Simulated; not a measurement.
# TlSbS2: how the settings move a single-point run, part 2 of 2

Aim: see which settings change the result for TlSbS2, by how much, and at what cost. The cell is built on a prototype (ordering on rocksalt) and needn't be the phase found in nature.

Reference level DFT, PBE, plane waves, PAW.

### 6 Checking the result

This run ends as converged, with warnings (seeded moment not kept). Its log warns: «the starting moments were not kept: the SCF closed with an absolute magnetisation of 2.7e-5 μB, where they sum to 0.5 μB in size (4 sites) ...»

In the input, magnetization.spin_polarized is true; magnetization.initial_magnetization is 0.5. The typed moment seeds the first density and isn't held; the loop moved away from it. The run ends with a total moment of 0.00 μB.

The way back: delete magnetization.spin_polarized and magnetization.initial_magnetization (the default then holds).

With the changed spin polarisation the energy stays within 0.5 meV/atom: no moment survives, so both runs end on the same non-magnetic state.

### 7 Changed: mixing.beta 0.05

File input.yaml:

```yaml
crystal:
  lattice:
    - [4.088334431, 0.0, 0.0]
    - [0.0, 4.088334431, 0.0]
    - [0.0, 0.0, 5.7916131716]
  atoms:
    - { symbol: Tl, position: [0.0, 0.0, 0.0] }
    - { symbol: S, position: [0.0, 0.0, 0.5] }
    - { symbol: Sb, position: [0.5, 0.5, 0.5] }
    - { symbol: S, position: [0.5, 0.5, 0.0] }
kpoints:
  mp_grid: { grid: [4, 4, 4] }
hamiltonian:
  xc: pbe
scf:
  occupations: { method: fermi_dirac, width: 0.02 }
  n_extra_bands: 5
  mixing: { beta: 0.05 }
  max_iter: 96
output:
  forces: true
  stress: true
  eigenvalues: true
```

On the command line:

```sh
$ dft run input.yaml --threads 4 --pin off --max-ram 3686MiB --backend cpu --events-out ev --progress --plain --runs-dir out
```

The program printed, cut to the lines that bear on the results:

```text
Warning: RAYON_NUM_THREADS=4 ignored (pool sized by the plan → 4); use --threads N
scf.n_extra_bands = 5 over 20 filled bands (N_el = 40.0): the run solves 25 bands
[...]
Pseudopotentials: kind: paw
Pseudopotential: Tl, paw, valence charge 13, recommended cutoff 420 eV (normal), Tl.paw
Pseudopotential: S, paw, valence charge 6, recommended cutoff 420 eV (normal), S.paw
Pseudopotential: Sb, paw, valence charge 15, recommended cutoff 420 eV (normal), Sb.paw
Functional definition: PBE
[...]
Crystal: 4 atoms, lattice volume = 96.804 Å³
Basis set: ecut = 420 eV, 1891 PW (Γ), exchange–correlation on 60×60×80 points (8 copies of the dense FFT grid, shifted against one another)
Bands: 25, of which v1, the nominal top of the filled ones, is band 20 counted from 1 (19 counted from 0)
Symmetry: 16 space group operations
Space group: P4/mmm (ITA 123), of the structure as read, at distance tolerance 4.6e-5 Å
k-points: 18 of 64
[...]
SCF iter   1: F=—  HF=-19733.308237 eV  |F-HF|=—  |Δ(HF+E_count)|=         —  Δρ=3.65e-3  dr2=2.66e-2  ethr=1.77e-3  ⟨swp⟩=8.3  Hψ=2365  notcnv=0
[...]
SCF iter   8: F=-19733.302534 eV  HF=-19733.302534 eV  |F-HF|=9.19e-9  |Δ(HF+E_count)|=   1.32e-7  Δρ=4.32e-6  dr2=3.34e-8  ethr=2.50e-10  ⟨swp⟩=7.2  Hψ=1942  notcnv=0
[...]
SCF converged after 8 iterations
Free energy (F): -19733.302534 eV
[...]
E sigma→0 (E₀):  -19733.301105 eV
Entropy (-TS):   -0.002858 eV (-0.714 meV/atom)
Fermi energy:    8.598417 eV
[...]
--- Forces (eV/Å), atoms counted from 1 ---
  atom   1  Tl     0.00000000     0.00000000     0.00000000
  atom   2  S     -0.00000000    -0.00000000     0.00000000
  atom   3  Sb     0.00000000     0.00000000     0.00000000
  atom   4  S      0.00000000     0.00000000     0.00000000
[...]
--- Stress (GPa, compression-positive) ---
        1.910161       0.000000       0.000000
        0.000000       1.910161       0.000000
        0.000000       0.000000      -0.368939
  P = ⅓ Tr σ = 1.1505 GPa (11.505 kbar)
--- Band table (eV; the first three rows and the last of 18) ---
[... band rows left out ...]
[...]
```

It took 1 s on 4 threads of an Arm CPU, shared host; peak memory 0.41 GiB.

With the changed mixing the energy agrees within 0.5 meV/atom. Cost: 8 SCF cycles against 7.

### 8 Changing settings: occupations.method cold, occupations.width 0.2

File input.yaml:

```yaml
crystal:
  lattice:
    - [4.088334431, 0.0, 0.0]
    - [0.0, 4.088334431, 0.0]
    - [0.0, 0.0, 5.7916131716]
  atoms:
    - { symbol: Tl, position: [0.0, 0.0, 0.0] }
    - { symbol: S, position: [0.0, 0.0, 0.5] }
    - { symbol: Sb, position: [0.5, 0.5, 0.5] }
    - { symbol: S, position: [0.5, 0.5, 0.0] }
kpoints:
  mp_grid: { grid: [4, 4, 4] }
hamiltonian:
  xc: pbe
scf:
  occupations: { method: cold, width: 0.2 }
  n_extra_bands: 5
output:
  forces: true
  stress: true
  eigenvalues: true
```

On the command line:

```sh
$ dft run input.yaml --threads 4 --pin off --max-ram 3686MiB --backend cpu --events-out ev --progress --plain --runs-dir out
```

The program printed, cut to the lines that bear on the results:

```text
Warning: RAYON_NUM_THREADS=4 ignored (pool sized by the plan → 4); use --threads N
scf.n_extra_bands = 5 over 20 filled bands (N_el = 40.0): the run solves 25 bands
[...]
Pseudopotentials: kind: paw
Pseudopotential: Tl, paw, valence charge 13, recommended cutoff 420 eV (normal), Tl.paw
Pseudopotential: S, paw, valence charge 6, recommended cutoff 420 eV (normal), S.paw
Pseudopotential: Sb, paw, valence charge 15, recommended cutoff 420 eV (normal), Sb.paw
Functional definition: PBE
[...]
Crystal: 4 atoms, lattice volume = 96.804 Å³
Basis set: ecut = 420 eV, 1891 PW (Γ), exchange–correlation on 60×60×80 points (8 copies of the dense FFT grid, shifted against one another)
Bands: 25, of which v1, the nominal top of the filled ones, is band 20 counted from 1 (19 counted from 0)
Symmetry: 16 space group operations
Space group: P4/mmm (ITA 123), of the structure as read, at distance tolerance 4.6e-5 Å
[...]
Free energy (F): -19733.296004 eV
[...]
E sigma→0 (E₀):  -19733.297815 eV
Entropy (-TS):   0.005432 eV (1.358 meV/atom)
Fermi energy:    8.634226 eV
Step filling:    the computed levels leave a gap of 0.0888 eV = 0.4 smearing widths at the electron count; against every level under it full and every level over it empty, smearing changes F+E_penalty+E_count by +5.867 meV and its σ→0 estimate by +4.056 meV
[...]
--- Forces (eV/Å), atoms counted from 1 ---
  atom   1  Tl    -0.00000000     0.00000000     0.00000000
  atom   2  S     -0.00000000     0.00000000     0.00000000
  atom   3  Sb     0.00000000     0.00000000     0.00000000
  atom   4  S      0.00000000    -0.00000000     0.00000000
[...]
--- Stress (GPa, compression-positive) ---
        1.678214       0.000000       0.000000
        0.000000       1.678214       0.000000
        0.000000       0.000000       0.205807
  P = ⅓ Tr σ = 1.1874 GPa (11.874 kbar)
--- Band table (eV; the first three rows and the last of 18) ---
[... band rows left out ...]
[...]
```

Run time: 0.96 s. Hardware: 4 threads of an Arm CPU, shared host; peak memory 0.41 GiB.

Changing the smearing moves the energy by +0.8 meV/atom (σ→0 values).

### 9 Changed: ecutwfc 300

File input.yaml:

```yaml
crystal:
  lattice:
    - [4.088334431, 0.0, 0.0]
    - [0.0, 4.088334431, 0.0]
    - [0.0, 0.0, 5.7916131716]
  atoms:
    - { symbol: Tl, position: [0.0, 0.0, 0.0] }
    - { symbol: S, position: [0.0, 0.0, 0.5] }
    - { symbol: Sb, position: [0.5, 0.5, 0.5] }
    - { symbol: S, position: [0.5, 0.5, 0.0] }
kpoints:
  mp_grid: { grid: [4, 4, 4] }
hamiltonian:
  xc: pbe
scf:
  occupations: { method: fermi_dirac, width: 0.02 }
  n_extra_bands: 5
output:
  forces: true
  stress: true
  eigenvalues: true
basis:
  ecutwfc: 300
```

On the command line:

```sh
$ dft run input.yaml --threads 4 --pin off --max-ram 3686MiB --backend cpu --events-out ev --progress --plain --runs-dir out
```

The program printed, cut to the lines that bear on the results:

```text
Warning: basis.ecutwfc = 300 eV is below the records' recommended 420 eV, and the density's cutoff is lower with it unless basis.ecutrho_ratio is high enough to keep the records' density cutoff: compare with a run at a higher cutoff
Warning: RAYON_NUM_THREADS=4 ignored (pool sized by the plan → 4); use --threads N
scf.n_extra_bands = 5 over 20 filled bands (N_el = 40.0): the run solves 25 bands
[...]
Pseudopotentials: kind: paw
Pseudopotential: Tl, paw, valence charge 13, recommended cutoff 420 eV (normal), Tl.paw
Pseudopotential: S, paw, valence charge 6, recommended cutoff 420 eV (normal), S.paw
Pseudopotential: Sb, paw, valence charge 15, recommended cutoff 420 eV (normal), Sb.paw
Functional definition: PBE
[...]
Crystal: 4 atoms, lattice volume = 96.804 Å³
Basis set: ecut = 300 eV, 1125 PW (Γ), exchange–correlation on 48×48×72 points (8 copies of the dense FFT grid, shifted against one another)
Bands: 25, of which v1, the nominal top of the filled ones, is band 20 counted from 1 (19 counted from 0)
Symmetry: 16 space group operations
Space group: P4/mmm (ITA 123), of the structure as read, at distance tolerance 4.6e-5 Å
k-points: 18 of 64
[...]
SCF iter   1: F=—  HF=-19733.134659 eV  |F-HF|=—  |Δ(HF+E_count)|=         —  Δρ=3.75e-3  dr2=2.42e-2  ethr=1.77e-3  ⟨swp⟩=8.3  Hψ=2319  notcnv=0
[...]
SCF iter   6: F=-19733.128308 eV  HF=-19733.128308 eV  |F-HF|=3.70e-8  |Δ(HF+E_count)|=   7.71e-7  Δρ=6.88e-6  dr2=5.72e-8  ethr=2.50e-10  ⟨swp⟩=5.9  Hψ=2169  notcnv=0
[...]
SCF converged after 6 iterations
Free energy (F): -19733.128308 eV
[...]
E sigma→0 (E₀):  -19733.126946 eV
Entropy (-TS):   -0.002724 eV (-0.681 meV/atom)
Fermi energy:    8.604409 eV
[...]
--- Forces (eV/Å), atoms counted from 1 ---
  atom   1  Tl    -0.00000000     0.00000000     0.00000000
  atom   2  S     -0.00000000    -0.00000000     0.00000000
  atom   3  Sb     0.00000000     0.00000000     0.00000000
  atom   4  S      0.00000000     0.00000000     0.00000000
[...]
--- Stress (GPa, compression-positive) ---
        1.896480       0.000000       0.000000
        0.000000       1.896480       0.000000
        0.000000       0.000000      -0.412397
  P = ⅓ Tr σ = 1.1269 GPa (11.269 kbar)
--- Band table (eV; the first three rows and the last of 18) ---
[... band rows left out ...]
[...]
```

Run time: 0.66 s. Hardware: 4 threads of an Arm CPU, shared host; peak memory 0.35 GiB.

Changing the cutoff moves the energy by +43.6 meV/atom. The lower cutoff gives the higher energy: the smaller basis describes the state less well. The log warns that the cutoff is under what these potentials recommend, so the shift is basis error. Cost: 6 SCF cycles against 7, 0.66 s against 1.1 s.

### 10 All runs together

This closing draws on all 2 parts.

```tsv
run	ending	energy change	pressure (GPa)	gap (eV)	force (eV/Å)	cycles	time
reference	converged	0	1.2	0.00	0.00	7	1.1 s
1: dr2_threshold 1.0e-12	converged	0.0 meV/atom	1.2	0.00	0.00	10	1.2 s
2: dispersion d4	converged	-398.4 meV/atom (offset of the dispersion model)	-1.3	0.00	0.00	7	1.1 s
3: spin_polarized true, initial_magnetization 0.5	converged	0.0 meV/atom	1.2	0.00	0.00	17	3.2 s
4: mixing.beta 0.05	converged	0.0 meV/atom	1.2	0.00	0.00	8	1 s
5: occupations.method cold, occupations.width 0.2	converged	+0.8 meV/atom (σ→0)	1.2	0.00	0.00	7	0.96 s
6: ecutwfc 300	converged	+43.6 meV/atom	1.1	0.00	0.00	6	0.66 s
```

Residual by cycle in the longest SCF loop of each run; runs are numbered as in the table. The quantity is the density residual dr2, in eV.

```tsv
cycle	reference	run 1	run 2	run 3	run 4	run 5	run 6
1	0.0266	0.0266	0.0266	6.95	0.0266	0.027	0.0242
2	0.00911	0.00911	0.00911	4.57	0.0227	0.00727	0.00779
4	3.9e-5	3.9e-5	3.9e-5	0.145	5.6e-4	3.1e-5	1.3e-5
5	1.1e-6	1.1e-6	1.1e-6	0.272	2.6e-5	3.0e-6	1.4e-6
7	4.7e-9	4.7e-9	4.7e-9	0.0106	2.7e-7	1.1e-8	-
8	-	5.0e-10	-	0.00254	3.3e-8	-	-
10	-	3.7e-13	-	6.9e-5	-	-	-
11	-	-	-	6.2e-6	-	-	-
13	-	-	-	4.4e-7	-	-	-
14	-	-	-	2.9e-7	-	-	-
16	-	-	-	1.0e-9	-	-	-
17	-	-	-	1.7e-10	-	-	-
```

Run 6 ran under the cutoff that the potentials recommend, as the log warns, so basis error is mixed into its values. Of the variants the dearest is «spin_polarized true, initial_magnetization 0.5» (3.2 s), the cheapest «ecutwfc 300» (0.66 s), on a shared host.
